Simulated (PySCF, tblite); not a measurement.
# C₆H₄O₂: Lewis adducts, part 3 of 3

tblite 0.8.0 and PySCF 2.14.0. Atoms count from 0.

## Step 20: Single point (C₇H₇O₂−, C[C@@H]1C=CC(=O)C([O-])=C1): wB97X-D3(BJ)/ma-def2-SVP

Geometry: PBE0-D3(BJ)/ma-def2-SVP.

What the job is given:

```
{"job": {"kind": "sp", "xc": "wB97X", "basis": "ma-def2-SVP", "d3": "d3bj", "grid": 2}, "charge": -1, "multiplicity": 1}
O      1.469579     2.004614     1.409050
C      0.885244     1.123408     0.790605
C     -0.579312     1.228799     0.600371
C     -1.300450     0.333300    -0.094481
C     -0.678497    -0.867474    -0.713173
C      0.795439    -0.963541    -0.521010
C      1.610968    -0.081808     0.197706
O      2.848050    -0.181315     0.373713
H     -1.046735     2.106721     1.061267
H     -2.383364     0.466262    -0.219019
H     -1.175075    -1.728104    -0.199262
H      1.293705    -1.825186    -0.982918
C     -1.089488    -0.976918    -2.190106
H     -0.681779    -1.898977    -2.633686
H     -2.187886    -0.994928    -2.314424
H     -0.682711    -0.124219    -2.756881
```

What it wrote:

```text
coarse grid: 14120 points
cycle   1  E = -420.9006859761  dE =  1.823e+00  |g| = 1.148e+00  |ddm| = 1.218e+01
cycle   2  E = -420.5132898626  dE =  3.874e-01  |g| = 1.888e+00  |ddm| = 7.840e+01
cycle   3  E = -421.2040542776  dE = -6.908e-01  |g| = 1.178e-01  |ddm| = 7.154e+01
cycle   4  E = -421.2075283390  dE = -3.474e-03  |g| = 7.496e-02  |ddm| = 2.228e+00
cycle   5  E = -421.2090168627  dE = -1.489e-03  |g| = 1.785e-02  |ddm| = 1.161e+00
cycle   6  E = -421.2091667099  dE = -1.498e-04  |g| = 1.107e-02  |ddm| = 3.898e-01
cycle   7  E = -421.2092249857  dE = -5.828e-05  |g| = 4.499e-03  |ddm| = 2.736e-01
cycle   8  E = -421.2092406989  dE = -1.571e-05  |g| = 1.775e-03  |ddm| = 1.279e-01
cycle   9  E = -421.2092445500  dE = -3.851e-06  |g| = 7.705e-04  |ddm| = 6.455e-02
final grid: 138480 points
cycle  10  E = -421.2798439291  dE = -2.033e-05  |g| = 7.651e-03  |ddm| = 2.478e-01
cycle  11  E = -421.2798326080  dE =  1.132e-05  |g| = 1.111e-02  |ddm| = 1.051e-01
cycle  12  E = -421.2798556612  dE = -2.305e-05  |g| = 3.780e-04  |ddm| = 6.909e-02
cycle  13  E = -421.2798557511  dE = -8.988e-08  |g| = 2.342e-04  |ddm| = 5.084e-03
cycle  14  E = -421.2798557884  dE = -3.732e-08  |g| = 7.045e-05  |ddm| = 2.796e-03
cycle  15  E = -421.2798557995  dE = -1.111e-08  |g| = 5.139e-05  |ddm| = 1.695e-03
cycle  16  E = -421.2798558024  dE = -2.853e-09  |g| = 1.552e-05  |ddm| = 1.049e-03
converged SCF energy = -421.2798558024
```

Run time: 13 s. Hardware: 1 thread of Arm Neoverse V2, shared host; peak memory 0.98 GiB.

## Step 21: Single point (C7H7O2−, C[C@@H]1C=CC(=O)C([O-])=C1): wB97X-D3(BJ)/ma-def2-SVP in dichloromethane

Geometry: PBE0-D3(BJ)/ma-def2-SVP.

Settings changed since step 20:

```diff
@@ -1,2 +1,2 @@
-{"job": {"kind": "sp", "xc": "wB97X", "basis": "ma-def2-SVP", "d3": "d3bj", "grid": 2}, "charge": -1, "multiplicity": 1}
+{"job": {"kind": "sp", "xc": "wB97X", "basis": "ma-def2-SVP", "d3": "d3bj", "grid": 2, "solvent": "dichloromethane"}, "charge": -1, "multiplicity": 1}
 O      1.469579     2.004614     1.409050
```

What it wrote:

```text
final grid: 138480 points
cycle   1  E = -421.3700993278  dE = -5.549e-03  |g| = 6.092e-02  |ddm| = 4.439e+00
cycle   2  E = -421.3705550258  dE = -4.557e-04  |g| = 6.225e-02  |ddm| = 8.337e-01
cycle   3  E = -421.3713805743  dE = -8.255e-04  |g| = 1.328e-02  |ddm| = 2.970e-01
cycle   4  E = -421.3714794129  dE = -9.884e-05  |g| = 5.782e-03  |ddm| = 1.402e-01
cycle   5  E = -421.3715021536  dE = -2.274e-05  |g| = 1.667e-03  |ddm| = 6.148e-02
cycle   6  E = -421.3715045627  dE = -2.409e-06  |g| = 1.021e-03  |ddm| = 3.405e-02
cycle   7  E = -421.3715053298  dE = -7.671e-07  |g| = 3.749e-04  |ddm| = 2.462e-02
cycle   8  E = -421.3715054625  dE = -1.327e-07  |g| = 1.912e-04  |ddm| = 8.195e-03
cycle   9  E = -421.3715054888  dE = -2.632e-08  |g| = 6.263e-05  |ddm| = 2.173e-03
cycle  10  E = -421.3715054950  dE = -6.188e-09  |g| = 2.909e-05  |ddm| = 1.117e-03
converged SCF energy = -421.3715054950
```

Run time: 13 s. Hardware: 1 thread of Arm Neoverse V2, shared host; peak memory 1.1 GiB.

## Step 22: Relaxing the molecule with GFN2-xTB

This step treats C₇H₇O₂−, `C[C@@]1([O-])C=CC=CC1=O`.

What the job is given:

```
{"job": {"kind": "relax", "xc": "GFN2-xTB", "basis": "xTB"}, "charge": -1, "multiplicity": 1}
O      1.551600     2.101900     0.564200
C      0.808400     1.180800     0.280900
C     -0.632200     1.248000     0.331600
C     -1.404200     0.184800     0.031600
C     -0.815800    -1.125700    -0.275800
C      0.510800    -1.313700    -0.358400
C      1.448300    -0.194600    -0.090500
O      2.660200    -0.303200    -0.143000
H     -1.078400     2.216100     0.584500
H     -2.501900     0.239300     0.083800
H     -1.499400    -1.956300    -0.503500
H      0.956300    -2.283600    -0.607400
C      1.498700    -0.357600     1.460500
H      0.985900     0.478700     1.933800
H      1.022600    -1.298300     1.752100
H      2.561300    -0.363600     1.808700
```

What it wrote:

```text
step      E/eV     max force
  0    -727.33286    9.096
  1    -728.28865    4.218
  2    -728.73137    2.747
  3    -729.15714    1.140
  4    -729.25959    1.153
  5    -729.38193    0.884
  6    -729.45557    0.607
  7    -729.49866    0.369
  8    -729.52068    0.255
  9    -729.52981    0.261
 10    -729.54159    0.330
 11    -729.55509    0.297
 12    -729.56505    0.258
 13    -729.57200    0.186
 14    -729.57848    0.187
 15    -729.58456    0.193
 16    -729.58956    0.173
 17    -729.59284    0.140
 18    -729.59531    0.113
 19    -729.59779    0.108
 20    -729.59962    0.092
 21    -729.60065    0.083
 22    -729.60145    0.077
 23    -729.60231    0.073
 24    -729.60321    0.074
 25    -729.60404    0.078
 26    -729.60489    0.088
 27    -729.60601    0.106
 28    -729.60761    0.150
 29    -729.60953    0.162
 30    -729.61154    0.145
 31    -729.61381    0.152
 32    -729.61681    0.209
 33    -729.62105    0.270
 34    -729.62666    0.281
 35    -729.63311    0.233
 36    -729.63978    0.199
 37    -729.64255    0.376
 38    -729.64850    0.312
 39    -729.65427    0.139
 40    -729.65876    0.118
 41    -729.66591    0.172
 42    -729.66946    0.190
 43    -729.67766    0.187
 44    -729.68403    0.171
 45    -729.68853    0.192
 46    -729.69020    0.290
 47    -729.69582    0.155
 48    -729.70040    0.123
 49    -729.70505    0.126
 50    -729.70806    0.110
 51    -729.71098    0.108
 52    -729.71305    0.103
 53    -729.71448    0.101
 54    -729.71579    0.099
 55    -729.71755    0.115
 56    -729.71966    0.101
 57    -729.72198    0.088
 58    -729.72269    0.083
 59    -729.72378    0.076
 60    -729.72459    0.073
 61    -729.72544    0.071
 62    -729.72612    0.066
 63    -729.72677    0.058
 64    -729.72743    0.064
 65    -729.72815    0.080
 66    -729.72882    0.069
 67    -729.72930    0.057
 68    -729.72962    0.052
 69    -729.72991    0.048
 70    -729.73028    0.060
 71    -729.73072    0.058
 72    -729.73114    0.048
 73    -729.73146    0.039
 74    -729.73170    0.040
 75    -729.73187    0.035
 76    -729.73201    0.027
 77    -729.73212    0.024
 78    -729.73223    0.026
 79    -729.73236    0.029
 80    -729.73246    0.021
 81    -729.73254    0.019
 82    -729.73260    0.019
 83    -729.73270    0.027
 84    -729.73286    0.037
 85    -729.73310    0.038
 86    -729.73344    0.037
 87    -729.73384    0.043
 88    -729.73426    0.044
 89    -729.73462    0.054
 90    -729.73491    0.062
 91    -729.73516    0.055
 92    -729.73538    0.044
 93    -729.73554    0.037
 94    -729.73565    0.027
 95    -729.73574    0.022
 96    -729.73585    0.028
 97    -729.73598    0.036
 98    -729.73610    0.027
 99    -729.73617    0.024
100    -729.73622    0.020
101    -729.73628    0.020
102    -729.73633    0.020
103    -729.73637    0.012
104    -729.73639    0.010
```

Along the way: (not every step is listed)

| step | energy from step 0 (eV) | largest force (eV/Å) |
| --- | --- | --- |
| 0 | 0.0000 | 9.0961 |
| 1 | -0.9558 | 4.2180 |
| 2 | -1.3985 | 2.7470 |
| 3 | -1.8243 | 1.1395 |
| 4 | -1.9267 | 1.1533 |
| 5 | -2.0491 | 0.8845 |
| 6 | -2.1227 | 0.6069 |
| 7 | -2.1658 | 0.3687 |
| 8 | -2.1878 | 0.2551 |
| 17 | -2.2600 | 0.1403 |
| 26 | -2.2720 | 0.0875 |
| 35 | -2.3003 | 0.2326 |
| 44 | -2.3512 | 0.1710 |
| 53 | -2.3816 | 0.1005 |
| 62 | -2.3933 | 0.0661 |
| 71 | -2.3979 | 0.0581 |
| 80 | -2.3996 | 0.0206 |
| 89 | -2.4018 | 0.0538 |
| 98 | -2.4032 | 0.0268 |
| 99 | -2.4033 | 0.0237 |
| 100 | -2.4034 | 0.0197 |
| 101 | -2.4034 | 0.0200 |
| 102 | -2.4035 | 0.0202 |
| 103 | -2.4035 | 0.0121 |
| 104 | -2.4035 | 0.0097 |

Close pairs (by a distance rule), those that changed most:

| bond | before (Å) | after (Å) | change (Å) |
| --- | --- | --- | --- |
| C6–O7 | 1.218 | 1.297 | +0.079 |
| C6–C12 | 1.560 | 1.627 | +0.067 |
| C3–C4 | 1.469 | 1.415 | -0.054 |
| C12–H15 | 1.118 | 1.086 | -0.032 |
| C5–C6 | 1.484 | 1.504 | +0.019 |
| C3–H9 | 1.100 | 1.086 | -0.014 |
| C2–C3 | 1.348 | 1.361 | +0.013 |
| C5–H11 | 1.096 | 1.083 | -0.013 |

The next job starts from the end point, and lists it.

## Step 23: Infrared spectrum with GFN2-xTB

What the job is given:

```
{"job": {"kind": "ir", "xc": "GFN2-xTB", "basis": "xTB"}, "charge": -1, "multiplicity": 1}
O      1.560082     2.166083     0.385070
C      0.848288     1.179454     0.218009
C     -0.590687     1.272070     0.278082
C     -1.424019     0.228612     0.014562
C     -0.914636    -1.061976    -0.264171
C      0.417630    -1.278823    -0.280682
C      1.458631    -0.255696     0.080956
O      2.608887    -0.391334    -0.501974
H     -0.990366     2.281713     0.326060
H     -2.496213     0.390713    -0.045292
H     -1.614615    -1.850450    -0.529088
H      0.820002    -2.224604    -0.623283
C      1.560530    -0.460095     1.691911
H      0.598382    -0.364590     2.189819
H      1.966677    -1.456499     1.847130
H      2.263642     0.278383     2.066080
```

What it wrote:

```text
mode    cm-1     km/mol
  1      77.9      1.52
  2     167.1      3.53
  3     217.7      4.59
  4     249.7      0.02
  5     295.7      5.90
  6     316.0      2.90
  7     391.5      3.96
  8     450.2      5.49
  9     472.5     12.45
 10     519.0      6.52
 11     543.3      7.36
 12     634.3     10.18
 13     662.1     15.19
 14     694.7      8.45
 15     759.3     71.65
 16     817.6     20.32
 17     825.6      2.56
 18     868.6     13.30
 19     896.7      2.58
 20     910.0      0.49
 21     988.5     10.97
 22    1024.4     11.77
 23    1068.0     20.60
 24    1106.7      2.20
 25    1180.6      2.69
 26    1196.6      4.41
 27    1261.0    166.82
 28    1299.0     11.97
 29    1339.8     38.62
 30    1407.8      4.96
 31    1470.4      1.57
 32    1488.7      3.02
 33    1502.9    125.58
 34    1598.5     18.10
 35    1641.0    499.55
 36    2968.3    106.08
 37    2983.3     84.05
 38    2998.4     41.13
 39    3004.9    206.56
 40    3014.9     45.25
 41    3031.9     17.05
 42    3038.1     88.81
ZPE 307.340  H(298)-E 331.646  G(298)-E 222.619 kJ/mol  S 365.68 J/(mol K)
```

Which atoms move in the most intense modes:

| cm⁻¹ | km/mol | atoms |
| --- | --- | --- |
| 759 | 71.7 | C6 28 %, H9 12 % |
| 1261 | 166.8 | C6 46 %, O7 31 %, H10 12 % |
| 1503 | 125.6 | C3 33 %, C4 27 %, C2 18 %, C5 15 % |
| 1641 | 499.6 | C1 62 %, O0 36 % |
| 2968 | 106.1 | H10 85 % |
| 2983 | 84.0 | H8 65 %, H9 26 % |
| 3005 | 206.6 | H9 58 %, H8 27 % |
| 3038 | 88.8 | H11 88 % |

## Step 24: Relaxing the molecule at PBE0-D3(BJ)/ma-def2-SVP

This step treats C7H7O2−, `C[C@@]1([O-])C=CC=CC1=O`.

Settings changed since step 23:

```diff
@@ -1,2 +1,2 @@
-{"job": {"kind": "ir", "xc": "GFN2-xTB", "basis": "xTB"}, "charge": -1, "multiplicity": 1}
+{"job": {"xc": "PBE0", "basis": "ma-def2-SVP", "d3": "d3bj", "grid": 1, "kind": "geom"}, "charge": -1, "multiplicity": 1}
 O      1.560082     2.166083     0.385070
```

What it wrote:

```text
step   0  E = -420.61570453  max force = 0.018395
step   1  E = -420.61936821  max force = 0.011107
step   2  E = -420.62009010  max force = 0.004452
step   3  E = -420.62041816  max force = 0.003250
step   4  E = -420.62288147  max force = 0.008084
step   5  E = -420.62372699  max force = 0.009151
step   6  E = -420.62468600  max force = 0.010419
step   7  E = -420.62588083  max force = 0.007372
step   8  E = -420.62648114  max force = 0.009450
step   9  E = -420.62732271  max force = 0.007132
step  10  E = -420.62737844  max force = 0.003117
step  11  E = -420.62756430  max force = 0.001132
step  12  E = -420.62758295  max force = 0.001476
step  13  E = -420.62760224  max force = 0.000662
step  14  E = -420.62760388  max force = 0.000411
optimisation converged
```

Wall time 3.6 min (1 thread of Arm Neoverse V2, shared host); peak memory 0.85 GiB.

Relaxation path:

| step | energy from step 0 (eV) | largest force component (eV/Å) |
| --- | --- | --- |
| 0 | 0.0000 | 0.9459 |
| 1 | -0.0997 | 0.5711 |
| 2 | -0.1193 | 0.2289 |
| 3 | -0.1283 | 0.1671 |
| 4 | -0.1953 | 0.4157 |
| 5 | -0.2183 | 0.4706 |
| 6 | -0.2444 | 0.5358 |
| 7 | -0.2769 | 0.3791 |
| 8 | -0.2932 | 0.4859 |
| 9 | -0.3161 | 0.3667 |
| 10 | -0.3177 | 0.1603 |
| 11 | -0.3227 | 0.0582 |
| 12 | -0.3232 | 0.0759 |
| 13 | -0.3238 | 0.0340 |
| 14 | -0.3238 | 0.0211 |

Distances of close pairs at the start and the end, largest changes first:

| bond | before (Å) | after (Å) | change (Å) |
| --- | --- | --- | --- |
| C6–C12 | 1.627 | 1.531 | -0.096 |
| C6–O7 | 1.297 | 1.363 | +0.066 |
| C3–C4 | 1.415 | 1.438 | +0.023 |
| C1–C2 | 1.443 | 1.464 | +0.020 |
| C1–C6 | 1.566 | 1.547 | -0.019 |
| C12–H13 | 1.088 | 1.106 | +0.018 |
| C12–H14 | 1.087 | 1.102 | +0.015 |
| C12–H15 | 1.086 | 1.100 | +0.014 |

The next job starts from the end point, and lists it.

| at the end point | value |
| --- | --- |
| point group (found at 0.08 Å tolerance) | C1 |
| rotational constants (GHz, main isotopes) | 2.381, 1.867, 1.285 |

## Step 25: Single point (C7H7O2−, C[C@@]1([O-])C=CC=CC1=O): wB97X-D3(BJ)/ma-def2-SVP

Geometry: PBE0-D3(BJ)/ma-def2-SVP.

What the job is given:

```
{"job": {"kind": "sp", "xc": "wB97X", "basis": "ma-def2-SVP", "d3": "d3bj", "grid": 2}, "charge": -1, "multiplicity": 1}
O      1.233481     2.021704     1.290243
C      0.616391     1.152485     0.681700
C     -0.695470     1.432969     0.096683
C     -1.466297     0.435033    -0.416721
C     -1.015565    -0.928096    -0.492284
C      0.219469    -1.250735    -0.020931
C      1.236453    -0.245985     0.453702
O      2.030249    -0.194010    -0.652726
H     -1.044848     2.469060     0.138515
H     -2.457092     0.679590    -0.820018
H     -1.641624    -1.669363    -0.999224
H      0.612551    -2.267698    -0.130239
C      1.966297    -0.700394     1.720639
H      1.290289    -0.793416     2.590577
H      2.439413    -1.675734     1.522303
H      2.749478     0.035113     1.958264
```

What it wrote:

```text
coarse grid: 14120 points
cycle   1  E = -420.8551383205  dE =  1.795e+00  |g| = 1.186e+00  |ddm| = 1.379e+01
cycle   2  E = -419.9792018095  dE =  8.759e-01  |g| = 2.327e+00  |ddm| = 2.845e+02
cycle   3  E = -421.1496723897  dE = -1.170e+00  |g| = 3.613e-01  |ddm| = 2.706e+02
cycle   4  E = -421.1737833173  dE = -2.411e-02  |g| = 1.543e-01  |ddm| = 4.794e+00
cycle   5  E = -421.1785142328  dE = -4.731e-03  |g| = 3.871e-02  |ddm| = 3.980e+00
cycle   6  E = -421.1789525640  dE = -4.383e-04  |g| = 9.505e-03  |ddm| = 1.052e+00
cycle   7  E = -421.1790294424  dE = -7.688e-05  |g| = 3.481e-03  |ddm| = 6.841e-01
cycle   8  E = -421.1790460218  dE = -1.658e-05  |g| = 2.266e-03  |ddm| = 1.110e-01
cycle   9  E = -421.1790518731  dE = -5.851e-06  |g| = 1.071e-03  |ddm| = 4.053e-02
final grid: 138480 points
cycle  10  E = -421.2501807570  dE = -2.365e-05  |g| = 7.571e-03  |ddm| = 1.563e-01
cycle  11  E = -421.2501708141  dE =  9.943e-06  |g| = 1.076e-02  |ddm| = 2.889e-01
cycle  12  E = -421.2501925712  dE = -2.176e-05  |g| = 5.959e-04  |ddm| = 1.865e-01
cycle  13  E = -421.2501928288  dE = -2.576e-07  |g| = 4.185e-04  |ddm| = 1.628e-02
cycle  14  E = -421.2501929922  dE = -1.634e-07  |g| = 2.400e-04  |ddm| = 4.217e-03
cycle  15  E = -421.2501930748  dE = -8.263e-08  |g| = 1.264e-04  |ddm| = 6.601e-03
cycle  16  E = -421.2501931259  dE = -5.108e-08  |g| = 3.756e-05  |ddm| = 9.460e-03
cycle  17  E = -421.2501931282  dE = -2.337e-09  |g| = 1.528e-05  |ddm| = 2.915e-03
converged SCF energy = -421.2501931282
```

It took 14 s on 1 thread of Arm Neoverse V2, shared host; peak memory 0.97 GiB.

## Step 26: Single point (C₇H₇O₂−, C[C@@]1([O-])C=CC=CC1=O): wB97X-D3(BJ)/ma-def2-SVP in dichloromethane

Geometry: PBE0-D3(BJ)/ma-def2-SVP.

Settings changed since step 25:

```diff
@@ -1,2 +1,2 @@
-{"job": {"kind": "sp", "xc": "wB97X", "basis": "ma-def2-SVP", "d3": "d3bj", "grid": 2}, "charge": -1, "multiplicity": 1}
+{"job": {"kind": "sp", "xc": "wB97X", "basis": "ma-def2-SVP", "d3": "d3bj", "grid": 2, "solvent": "dichloromethane"}, "charge": -1, "multiplicity": 1}
 O      1.233481     2.021704     1.290243
```

What it wrote:

```text
final grid: 138480 points
cycle   1  E = -421.3402748072  dE = -4.930e-03  |g| = 6.554e-02  |ddm| = 7.810e+00
cycle   2  E = -421.3404282412  dE = -1.534e-04  |g| = 7.496e-02  |ddm| = 6.915e-01
cycle   3  E = -421.3415854019  dE = -1.157e-03  |g| = 1.172e-02  |ddm| = 7.432e-01
cycle   4  E = -421.3416653820  dE = -7.998e-05  |g| = 5.523e-03  |ddm| = 1.460e-01
cycle   5  E = -421.3416909109  dE = -2.553e-05  |g| = 1.912e-03  |ddm| = 1.317e-01
cycle   6  E = -421.3416950085  dE = -4.098e-06  |g| = 1.020e-03  |ddm| = 3.434e-02
cycle   7  E = -421.3416963885  dE = -1.380e-06  |g| = 5.369e-04  |ddm| = 3.369e-02
cycle   8  E = -421.3416967175  dE = -3.290e-07  |g| = 2.423e-04  |ddm| = 1.319e-02
cycle   9  E = -421.3416967707  dE = -5.325e-08  |g| = 1.040e-04  |ddm| = 2.842e-03
cycle  10  E = -421.3416967848  dE = -1.407e-08  |g| = 4.211e-05  |ddm| = 1.478e-03
cycle  11  E = -421.3416967879  dE = -3.115e-09  |g| = 2.271e-05  |ddm| = 1.116e-03
converged SCF energy = -421.3416967879
```

It took 14 s on 1 thread of Arm Neoverse V2, shared host; peak memory 1.1 GiB.

## Step 27: Lewis adducts: wB97X-D3(BJ)/ma-def2-SVP

This step combines the energies above: geometries from PBE0-D3(BJ)/ma-def2-SVP, zero-point and thermal terms from GFN2-xTB.

What the job is given:

```
{"job": {"kind": "la", "atoms": [6, 4], "partners": ["H-", "CH3-"], "geom": {"xc": "PBE0", "basis": "ma-def2-SVP", "d3": "d3bj", "grid": 1}, "level": {"xc": "wB97X", "basis": "ma-def2-SVP", "d3": "d3bj", "solvents": ["dichloromethane"]}}, "charge": 0, "multiplicity": 1}
O      1.535402     2.107990     0.569525
C      0.819179     1.172144     0.303884
C     -0.649605     1.255603     0.328427
C     -1.401738     0.170202     0.052216
C     -0.812555    -1.121890    -0.287129
C      0.521769    -1.311992    -0.349598
C      1.447839    -0.200426    -0.079537
O      2.648733    -0.312189    -0.147980
H     -1.087401     2.222978     0.585735
H     -2.492586     0.241998     0.078546
H     -1.492457    -1.952380    -0.496631
H      0.964754    -2.276923    -0.607289
```

Output (the driver's rows laid out field by field):

```text
Lewis adducts, wB97X-D3(BJ)/ma-def2-SVP // PBE0-D3(BJ)/ma-def2-SVP

row 1
  formula                 C6H5O2
  charge                  -1
  multiplicity            1
  smiles                  O=C1C=CCC=C1[O-]
  kept                    yes
  pieces                  1
  point_group             Cs
  partner                 H-
  start_atom              4
  bound_to                4 C 1.114
  nearest                 4 C 1.114
  parent_bonds_kept       yes
  electronic              325.71
  enthalpy                307.44
  free_energy             278.12
  solution                dichloromethane 223.81
  partner_charge          0.114

row 2
  formula                 C6H5O2
  charge                  -1
  multiplicity            1
  smiles                  O=C1C=CC=C[C@H]1[O-]
  kept                    yes
  pieces                  1
  point_group             C1
  partner                 H-
  start_atom              6
  bound_to                6 C 1.202
  nearest                 6 C 1.202
  parent_bonds_kept       yes
  electronic              231.38
  enthalpy                220.23
  free_energy             189.23
  solution                dichloromethane 143.05
  partner_charge          0.071

row 3
  formula                 C7H7O2
  charge                  -1
  multiplicity            1
  smiles                  C[C@@H]1C=CC(=O)C([O-])=C1
  kept                    yes
  pieces                  1
  point_group             C1
  partner                 CH3-
  start_atom              4
  bound_to                4 C 1.537
  nearest                 4 C 1.537
  parent_bonds_kept       yes
  electronic              386.22
  enthalpy                364.03
  free_energy             318.39
  solution                dichloromethane 299.09
  partner_charge          -0.033

row 4
  formula                 C7H7O2
  charge                  -1
  multiplicity            1
  smiles                  C[C@@]1([O-])C=CC=CC1=O
  kept                    yes
  pieces                  1
  point_group             C1
  partner                 CH3-
  start_atom              6
  bound_to                6 C 1.531
  nearest                 6 C 1.531
  parent_bonds_kept       yes
  electronic              308.34
  enthalpy                290.86
  free_energy             243.44
  solution                dichloromethane 225.53
  partner_charge          -0.07
```

Run time: 10 min. Hardware: 1 thread of Arm Neoverse V2, shared host; peak memory 1.1 GiB.

Some single points behind these values are not shown above.

Energy given off on binding (kJ/mol, gas phase, 298 K for the thermal columns):

| partner | nearest atom | electronic | enthalpy | free energy |
| --- | --- | --- | --- | --- |
| H- at C4 | C4, 1.11 Å | 325.7 | 307.4 | 278.1 |
| H- at C6 | C6, 1.20 Å | 231.4 | 220.2 | 189.2 |
| CH3- at C4 | C4, 1.54 Å | 386.2 | 364.0 | 318.4 |
| CH3- at C6 | C6, 1.53 Å | 308.3 | 290.9 | 243.4 |

Enthalpies in a continuum (kJ/mol, same sign): dichloromethane: H- at C4 223.8, H- at C6 143.1, CH3- at C4 299.1, CH3- at C6 225.5.

## Step 28: Outcome

What follows sums up all 3 parts.

| quantity | value |
| --- | --- |
| strongest single infrared mode (GFN2-xTB) | 1711 cm⁻¹, 298 km/mol |
| zero-point energy (GFN2-xTB) | 51.3 kcal/mol |
| point group | C2 |
| rotational constants (main isotopes) | 3.26, 2.45, 1.40 GHz |
| binding enthalpy (−ΔH), H- at C4 (wB97X-D3(BJ)/ma-def2-SVP) | 307.4 kJ/mol |
| binding enthalpy (−ΔH), H- at C6 (wB97X-D3(BJ)/ma-def2-SVP) | 220.2 kJ/mol |
| binding enthalpy (−ΔH), CH3- at C4 (wB97X-D3(BJ)/ma-def2-SVP) | 364.0 kJ/mol |
| binding enthalpy (−ΔH), CH3- at C6 (wB97X-D3(BJ)/ma-def2-SVP) | 290.9 kJ/mol |

No mode is imaginary among the 30: a minimum at this level. The strongest single mode, at 1711 cm⁻¹, is carried by C6, C1, O7, O0. Unscaled tight-binding wavenumbers are off by several per cent, some by more. Its intensities can rank the bands wrongly. Relaxing lowered the energy by 0.031 eV in 2 steps; the close pair that moved most is C3–C4, from 1.441 to 1.460 Å (PBE0/ma-def2-SVP). At wB97X-D3(BJ)/ma-def2-SVP the binding enthalpy (−ΔH) runs from 220.2 kJ/mol (H- at C6) to 364.0 kJ/mol (CH3- at C4).
